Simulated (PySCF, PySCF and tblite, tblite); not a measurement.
# C₅H₁₃BO₂Si: conformers and averaged spectra, part 4 of 4

PySCF and tblite. Atoms count from 0. The steps go on from the part before.

## (15) Shieldings, conformer 6: B97-2/6-31G*

What the job is given:

```
{"job": {"xc": "B97-2", "basis": "6-31G*", "kind": "nmr", "pop": false}, "charge": 0, "multiplicity": 1}
O      3.004993    -0.412376     0.705167
B      1.662319    -0.215717     0.744164
O      0.965038    -0.226462     1.906195
C      0.943304     0.024375    -0.673817
C      0.033408    -1.146941    -1.085617
C     -1.116031    -1.412311    -0.117307
Si    -2.170141     0.149810     0.092276
C     -0.911541     1.559916     0.236410
C      0.212582     1.374021    -0.779273
H      3.457802    -0.565400     1.536721
H      1.460496    -0.378523     2.712815
H      1.747654     0.056324    -1.419431
H      0.651056    -2.046037    -1.176065
H     -0.377181    -0.931835    -2.076852
H     -1.707597    -2.251327    -0.487118
H     -0.707418    -1.713584     0.846164
H     -3.041107     0.068156     1.272164
H     -3.004603     0.346232    -1.106945
H     -0.485710     1.571077     1.238335
H     -1.377120     2.533946     0.078090
H     -0.200283     1.461960    -1.788920
H      0.949668     2.174082    -0.658004
```

Standard output:

```text
coarse grid: 18376 points
cycle   1  E = -663.0016185632  dE =  1.052e+00  |g| = 9.640e-01  |ddm| = 4.102e+00
cycle   2  E = -662.8677589932  dE =  1.339e-01  |g| = 1.267e+00  |ddm| = 1.798e+00
cycle   3  E = -663.1949819059  dE = -3.272e-01  |g| = 5.647e-02  |ddm| = 1.068e+00
cycle   4  E = -663.1956126369  dE = -6.307e-04  |g| = 2.308e-02  |ddm| = 7.478e-02
cycle   5  E = -663.1957208392  dE = -1.082e-04  |g| = 9.613e-03  |ddm| = 2.873e-02
cycle   6  E = -663.1957406683  dE = -1.983e-05  |g| = 1.690e-03  |ddm| = 8.854e-03
cycle   7  E = -663.1957412215  dE = -5.532e-07  |g| = 5.433e-04  |ddm| = 1.789e-03
final grid: 171432 points
cycle   8  E = -663.1118333310  dE = -5.968e-05  |g| = 5.102e-03  |ddm| = 2.870e-02
cycle   9  E = -663.1118291633  dE =  4.168e-06  |g| = 6.787e-03  |ddm| = 1.095e-02
cycle  10  E = -663.1118399068  dE = -1.074e-05  |g| = 4.910e-04  |ddm| = 6.091e-03
cycle  11  E = -663.1118399589  dE = -5.214e-08  |g| = 1.709e-04  |ddm| = 6.699e-04
cycle  12  E = -663.1118399642  dE = -5.275e-09  |g| = 7.769e-05  |ddm| = 1.849e-04
cycle  13  E = -663.1118399653  dE = -1.117e-09  |g| = 1.689e-05  |ddm| = 6.488e-05
cycle  14  E = -663.1118399654  dE = -6.207e-11  |g| = 3.859e-06  |ddm| = 1.925e-05
converged SCF energy = -663.1118399654

GIAO shielding tensors (ppm)
atom      isotropic    diamagn.    paramagn.     s11        s22        s33       span
  0 O      225.246     384.209    -158.963    148.559    255.564    271.615    123.056
  1 B       88.866     198.359    -109.494     72.630     89.655    104.311     31.681
  2 O      225.134     389.057    -163.923    158.326    251.039    266.036    107.710
  3 C      169.955     241.988     -72.034    166.784    170.005    173.076      6.292
  4 C      165.877     243.589     -77.712    158.359    163.645    175.625     17.265
  5 C      187.326     246.858     -59.532    175.437    191.289    195.253     19.816
  6 Si     443.931     882.015    -438.084    428.567    436.958    466.267     37.700
  7 C      187.793     246.804     -59.011    176.099    191.570    195.710     19.612
  8 C      165.831     243.504     -77.673    158.281    163.670    175.542     17.261
  9 H       29.608      27.458       2.151     24.589     24.747     39.490     14.901
 10 H       29.443      28.982       0.461     24.237     24.609     39.484     15.247
 11 H       30.920      31.053      -0.132     27.855     28.203     36.703      8.848
 12 H       30.223      30.570      -0.347     25.319     29.005     36.343     11.024
 13 H       30.694      31.247      -0.553     26.850     29.156     36.076      9.225
 14 H       31.799      29.643       2.156     26.972     28.886     39.539     12.567
 15 H       31.148      31.226      -0.078     26.752     30.736     35.956      9.203
 16 H       28.248      29.736      -1.488     25.343     25.396     34.007      8.664
 17 H       28.205      30.341      -2.136     25.053     25.819     33.743      8.690
 18 H       30.926      31.100      -0.174     26.327     30.579     35.870      9.543
 19 H       31.834      29.596       2.238     27.002     28.916     39.584     12.582
 20 H       30.706      31.223      -0.517     26.792     29.203     36.124      9.332
 21 H       30.231      30.509      -0.278     25.334     28.994     36.364     11.031
```

Wall time 26 s (1 thread of Arm Neoverse V1, shared host).

Key values: HOMO -7.00 eV, LUMO 1.53 eV; dipole 3.49 D.

## (16) Single-point energy, conformer 6: B3LYP/def2-SVP

The job, as its differences from that of step 15:

```diff
@@ -1,2 +1,2 @@
-{"job": {"xc": "B97-2", "basis": "6-31G*", "kind": "nmr", "pop": false}, "charge": 0, "multiplicity": 1}
+{"job": {"xc": "B3LYP", "basis": "def2-SVP", "kind": "sp"}, "charge": 0, "multiplicity": 1}
 O      3.004993    -0.412376     0.705167
```

Standard output:

```text
coarse grid: 18376 points
cycle   1  E = -662.5983057778  dE =  1.003e+00  |g| = 1.009e+00  |ddm| = 4.742e+00
cycle   2  E = -662.3909788017  dE =  2.073e-01  |g| = 1.437e+00  |ddm| = 2.259e+00
cycle   3  E = -662.8087657484  dE = -4.178e-01  |g| = 6.720e-02  |ddm| = 1.402e+00
cycle   4  E = -662.8096514440  dE = -8.857e-04  |g| = 2.708e-02  |ddm| = 1.078e-01
cycle   5  E = -662.8098024523  dE = -1.510e-04  |g| = 1.117e-02  |ddm| = 3.855e-02
cycle   6  E = -662.8098322078  dE = -2.976e-05  |g| = 1.890e-03  |ddm| = 1.329e-02
cycle   7  E = -662.8098329366  dE = -7.288e-07  |g| = 6.155e-04  |ddm| = 2.422e-03
final grid: 171432 points
cycle   8  E = -662.9262540149  dE = -6.625e-05  |g| = 6.241e-03  |ddm| = 4.013e-02
cycle   9  E = -662.9262447550  dE =  9.260e-06  |g| = 8.632e-03  |ddm| = 1.577e-02
cycle  10  E = -662.9262643869  dE = -1.963e-05  |g| = 4.855e-04  |ddm| = 9.470e-03
cycle  11  E = -662.9262644317  dE = -4.474e-08  |g| = 2.580e-04  |ddm| = 8.643e-04
cycle  12  E = -662.9262644430  dE = -1.135e-08  |g| = 8.139e-05  |ddm| = 2.418e-04
cycle  13  E = -662.9262644443  dE = -1.244e-09  |g| = 1.600e-05  |ddm| = 8.272e-05
cycle  14  E = -662.9262644443  dE = -5.093e-11  |g| = 4.476e-06  |ddm| = 1.621e-05
converged SCF energy = -662.9262644443
```

It took 18 s on 1 thread of Arm Neoverse V1, shared host.

This run: HOMO -7.16 eV, LUMO 0.48 eV; dipole 3.48 D.

## (17) The ensemble: properties at B97-2/6-31G*

What the job is given:

```
{"job": {"study": "conf", "smiles": "OB(O)C1CC[SiH2]CC1", "search": {"seed": 8875, "n_embed": 200, "ff_keep": 26, "window": 3.0, "nmax": 10, "temps": [250, 273.15, 298.15, 323.15, 373.15], "t_ref": 298.15, "order": 0.0005}, "level": {"nmr": {"xc": "B97-2", "basis": "6-31G*"}, "sp": {"xc": "B3LYP", "basis": "def2-SVP"}}, "kind": "conf"}, "charge": 0, "multiplicity": 1}
O     -2.641900    -0.378849     0.710459
B     -1.742258     0.582326     0.357730
O     -1.811974     1.758365     1.015190
C     -0.678917     0.408971    -0.841464
C      0.541323     1.331298    -0.701583
C      1.343577     1.081737     0.574776
Si     1.916138    -0.722097     0.666669
C      0.383283    -1.707700     0.129936
C     -0.262329    -1.050430    -1.089272
H     -2.585473    -1.206137     0.235451
H     -2.502704     1.790833     1.678672
H     -1.202529     0.736907    -1.752022
H      0.186598     2.364409    -0.704209
H      1.192583     1.197876    -1.570707
H      2.187832     1.771814     0.607172
H      0.710771     1.320726     1.429917
H      2.343728    -1.104189     2.018320
H      3.014158    -0.967894    -0.282390
H     -0.336858    -1.738925     0.949129
H      0.632582    -2.743120    -0.107475
H      0.444012    -1.079701    -1.924079
H     -1.142054    -1.626833    -1.401068
```

Standard output:

```text
conformer  sym    E(xTB)   E(DFT)   G(298.15 K)  weight  dipole/D
    1     C1      0.296    1.178    0.791   0.2072    1.230
    2     C1      0.000    0.000    0.000   0.7872    1.461
    3     C1      2.116    4.611    3.775   0.0014    3.654
    4     C1      2.064    4.358    3.860   0.0012    3.469
    5     Cs      1.886    3.390    3.314   0.0029    3.433
    6     C1      2.397    4.888    4.876   0.0002    3.480

mean shielding (ppm) by class
class atoms           250 K   273.15 K   298.15 K   323.15 K   373.15 K
  0 O  0,2          231.923    232.064    232.207    232.338    232.561
  1 B  1             87.805       87.8     87.796     87.793     87.791
  2 C  3            168.623    168.567    168.509    168.453     168.35
  3 C  4,8          166.136    166.128     166.12    166.113    166.101
  4 C  5,7          185.996    185.928    185.859    185.793    185.676
  5 Si 6            443.874     443.88    443.888    443.896    443.912
  6 H  9,10          28.638     28.646     28.655     28.665     28.685
  7 H  11            31.096     31.109     31.122     31.134     31.156
  8 H  12,21         30.341     30.367     30.394      30.42     30.464
  9 H  13,20         30.671     30.656     30.641     30.627     30.602
 10 H  14,19         31.722     31.721      31.72      31.72     31.719
 11 H  15,18         31.506     31.508     31.511     31.512     31.516
 12 H  16             28.28     28.278     28.276     28.274      28.27
 13 H  17            28.216     28.217     28.218     28.219      28.22
```

The search (ETKDG and KDG, UFF, GFN2-xTB) embedded 200 structures, kept 26 distinct ones after the force field and 9 after xTB; 6 were carried on (window 3.0 kcal/mol at the search's own energies). Energies: B3LYP/def2-SVP with D3(BJ).

The conformers at 298 K:

| no. | group | mirror pair | ΔE xTB | ΔE DFT | ΔG | weight (%) | μ (D) | H9–O0–B1–O2 (°) | O0–B1–O2–H10 (°) | O0–B1–C3–C4 (°) | A, B, C (GHz) |
| --- | --- | --- | --- | --- | --- | --- | --- | --- | --- | --- | --- |
| 1 | C1 | yes | 0.30 | 1.18 | 0.79 | 20.7 | 1.23 | 0 | -180 | 73 | 2.71, 0.77, 0.66 |
| 2 | C1 | yes | 0.00 | 0.00 | 0.00 | 78.7 | 1.46 | 180 | 0 | -157 | 1.98, 1.06, 0.90 |
| 3 | C1 | yes | 2.12 | 4.61 | 3.77 | 0.1 | 3.65 | 0 | 0 | -3 | 2.70, 0.79, 0.65 |
| 4 | C1 | no | 2.06 | 4.36 | 3.86 | 0.1 | 3.47 | 0 | 0 | -56 | 2.72, 0.75, 0.69 |
| 5 | Cs | no | 1.89 | 3.39 | 3.31 | 0.3 | 3.43 | 0 | 0 | 27 | 1.98, 1.06, 0.90 |
| 6 | C1 | no | 2.40 | 4.89 | 4.88 | 0.0 | 3.48 | 0 | 0 | 111 | 2.19, 0.96, 0.93 |

Energies in kcal/mol. ΔG holds xTB vibrations and rotation, symmetry numbers and mirror pairs.

Weights (%) by temperature:

```csv
no.,250 K,273 K,298 K,323 K,373 K
2,84.6,81.7,78.7,75.8,70.5
1,15.2,17.9,20.7,23.3,27.7
5,0.1,0.2,0.3,0.4,0.8
3,0.0,0.1,0.1,0.2,0.5
4,0.0,0.1,0.1,0.2,0.4
6,0.0,0.0,0.0,0.0,0.1
```

Other ways of weighting, at the same temperature:

| scheme | 2 | 1 | 5 | 3 | 4 | 6 | mean μ (D) |
| --- | --- | --- | --- | --- | --- | --- | --- |
| DFT free energy | 79 | 21 | 0 | 0 | 0 | 0 | 1.43 |
| DFT energy, symmetry counted | 88 | 12 | 0 | 0 | 0 | 0 | 1.44 |
| DFT energy alone | 88 | 12 | 0 | 0 | 0 | 0 | 1.44 |
| xTB energy, symmetry counted | 60 | 36 | 1 | 2 | 1 | 1 | 1.47 |
| xTB free energy | 41 | 48 | 2 | 5 | 3 | 1 | 1.57 |
| lowest conformer only | 100 | 0 | 0 | 0 | 0 | 0 | 1.46 |
| equal weights | 17 | 17 | 17 | 17 | 17 | 17 | 2.79 |
| conformers found from three starts alone | 0 | 0 | 72 | 0 | 28 | 0 | 3.44 |

Shifts against references run at the same level (¹⁷O H2O 323.6, ¹³C TMS 195.5, ²⁹Si TMS 415.6, ¹H TMS 32.53 ppm of shielding), by class of atoms, at 298 K:

```
   atoms                                                environment     no. 2     no. 1     no. 5   average
  C4, C8                                          sp3 CH2 in a ring      29.3      29.6      28.8      29.3
      C3                                         sp3 CH bonded to B      26.5      28.5      27.3      27.0
  C5, C7                                       sp3 CH2 bonded to Si       9.1      11.5       9.0       9.6
     H17  hydrogen on a silicon bonded to 2 C, in a 6-membered ring      4.32      4.29      4.31      4.31
     H16  hydrogen on a silicon bonded to 2 C, in a 6-membered ring      4.24      4.31      4.21      4.25
 H9, H10                          hydrogen on an oxygen bonded to B      3.93      3.69      2.98      3.88
H12, H21                           hydrogen on an sp3 CH2 in a ring      2.33      1.38      2.58      2.14
H13, H20                           hydrogen on an sp3 CH2 in a ring      1.78      2.30      1.68      1.89
     H11                          hydrogen on an sp3 CH bonded to B      1.50      1.05      1.55      1.41
H15, H18                        hydrogen on an sp3 CH2 bonded to Si      1.04      0.96      1.17      1.02
H14, H19                        hydrogen on an sp3 CH2 bonded to Si      0.80      0.83      0.80      0.81
  O0, O2                                      oxygen bonded to B, H      92.5      87.3      95.1      91.4
      B1                                     boron bonded to C, 2 O  87.8 (σ)  87.6 (σ)  88.6 (σ)  87.8 (σ)
     Si6           silicon bonded to 2 C, 2 H, in a 6-membered ring     -28.3     -28.4     -29.3     -28.3
```

Effective distances for nuclear Overhauser effects, ⟨r⁻⁶⟩^(−1/6) over all pairs of two classes (Å): H14···H15 1.96; H12···H13 1.97; H16···H17 2.40; H11···H12 2.46; H11···H13 2.47; H12···H15 2.75; H13···H14 2.75; H9···H12 2.79.

## (18) Shieldings, conformer 1: B97-2/6-31G*

What the job is given:

```
{"job": {"xc": "B97-2", "basis": "6-31G*", "scf": {"max_cycle": 62}, "kind": "nmr", "pop": false}, "charge": 1, "multiplicity": 1}
O     -2.982493     1.199433    -0.575208
B     -2.307145     0.165589    -0.032804
O     -3.023145    -0.759282     0.663070
C     -0.707366     0.116280    -0.225324
C     -0.060684     1.193777     0.663679
C      1.401535     1.466391     0.312305
Si     2.429990    -0.124329     0.418794
C      1.325576    -1.422214    -0.419550
C     -0.122451    -1.276975     0.047550
H     -3.925906     1.180538    -0.406972
H     -2.525153    -1.481257     1.042692
H     -0.479856     0.380025    -1.264009
H     -0.134478     0.883546     1.709771
H     -0.636562     2.116495     0.555771
H      1.447778     1.875081    -0.698769
H      1.791110     2.238992     0.976626
H      2.660044    -0.494806     1.823947
H      3.717741     0.008730    -0.272506
H      1.672068    -2.435756    -0.211184
H      1.358561    -1.300429    -1.503784
H     -0.737590    -2.026045    -0.464203
H     -0.171987    -1.484401     1.121614
```

Standard output:

```text
RuntimeError: Electron number 77 and spin 0 are not consistent
Note mol.spin = 2S = Nalpha - Nbeta, not 2S+1
```

Hardware: 1 thread of Arm Neoverse V1, shared host.

Why it failed: Charge and multiplicity don't fit the number of electrons: an even count needs an odd multiplicity, and the reverse. Cure: mend the charge or the multiplicity.

## (19) Shieldings, conformer 2: B97-2/6-31G*

What the job is given:

```
{"job": {"xc": "B97-2", "basis": "6-31G*", "scf": {"max_cycle": 62}, "kind": "nmr", "pop": false}, "charge": 1, "multiplicity": 1}
O     -2.641900    -0.378849     0.710459
B     -1.742258     0.582326     0.357730
O     -1.811974     1.758365     1.015190
C     -0.678917     0.408971    -0.841464
C      0.541323     1.331298    -0.701583
C      1.343577     1.081737     0.574776
Si     1.916138    -0.722097     0.666669
C      0.383283    -1.707700     0.129936
C     -0.262329    -1.050430    -1.089272
H     -2.585473    -1.206137     0.235451
H     -2.502704     1.790833     1.678672
H     -1.202529     0.736907    -1.752022
H      0.186598     2.364409    -0.704209
H      1.192583     1.197876    -1.570707
H      2.187832     1.771814     0.607172
H      0.710771     1.320726     1.429917
H      2.343728    -1.104189     2.018320
H      3.014158    -0.967894    -0.282390
H     -0.336858    -1.738925     0.949129
H      0.632582    -2.743120    -0.107475
H      0.444012    -1.079701    -1.924079
H     -1.142054    -1.626833    -1.401068
```

Standard output:

```text
RuntimeError: Electron number 77 and spin 0 are not consistent
Note mol.spin = 2S = Nalpha - Nbeta, not 2S+1
```

Hardware: 1 thread of Arm Neoverse V1, shared host.

Why it failed: Charge and multiplicity don't fit the number of electrons: an even count needs an odd multiplicity, and the reverse. Cure: mend the charge or the multiplicity.

## (20) Boltzmann average: properties at B97-2/6-31G* (faulty)

What the job is given:

```
{"job": {"study": "conf", "smiles": "OB(O)C1CC[SiH2]CC1", "search": {"seed": 8875, "n_embed": 200, "ff_keep": 26, "window": 3.0, "nmax": 10, "temps": [250, 273.15, 298.15, 323.15, 373.15], "t_ref": 298.15, "order": 0.0005}, "level": {"nmr": {"xc": "B97-2", "basis": "6-31G*", "scf": {"max_cycle": 62}}, "sp": {"xc": "B3LYP", "basis": "def2-SVP", "scf": {"max_cycle": 62}}, "alter": {"charge": 1}, "change": "wrong charge", "top": 3}, "kind": "conf"}, "charge": 1, "multiplicity": 1}
O     -2.982493     1.199433    -0.575208
B     -2.307145     0.165589    -0.032804
O     -3.023145    -0.759282     0.663070
C     -0.707366     0.116280    -0.225324
C     -0.060684     1.193777     0.663679
C      1.401535     1.466391     0.312305
Si     2.429990    -0.124329     0.418794
C      1.325576    -1.422214    -0.419550
C     -0.122451    -1.276975     0.047550
H     -3.925906     1.180538    -0.406972
H     -2.525153    -1.481257     1.042692
H     -0.479856     0.380025    -1.264009
H     -0.134478     0.883546     1.709771
H     -0.636562     2.116495     0.555771
H      1.447778     1.875081    -0.698769
H      1.791110     2.238992     0.976626
H      2.660044    -0.494806     1.823947
H      3.717741     0.008730    -0.272506
H      1.672068    -2.435756    -0.211184
H      1.358561    -1.300429    -1.503784
H     -0.737590    -2.026045    -0.464203
H     -0.171987    -1.484401     1.121614
```

Standard output:

```text
no average
```

No conformer has a converged result at this level, so there is no average. The input was wrong on purpose: wrong charge.

## (21) Results

What follows sums up all 4 parts.

```
                               quantity                                                value
                             conformers  6; the first in weight is no. 2 (C1), 79 % at 298 K
                root-mean-square dipole                                               1.44 D
     averaged ¹³C shifts (B97-2/6-31G*)                                  29.3, 27.0, 9.6 ppm
      averaged ¹H shifts (B97-2/6-31G*)   4.31, 4.25, 3.88, 2.14, 1.89, 1.41, 1.02, 0.81 ppm
    averaged ²⁹Si shifts (B97-2/6-31G*)                                            -28.3 ppm
stages that failed or stayed incomplete                                                    3
```

What this shows: At 298 K conformer 2 holds 79 % of the ensemble (85 % at 250 K, 71 % at 373 K). Among conformers over 5 %, H12, H21 differ by 0.95 ppm, while the average moves by 0.12 ppm from 250 to 373 K. Protons on O, N, S or Se exchange and bind to solvent, so their values hold for the lone molecule only.
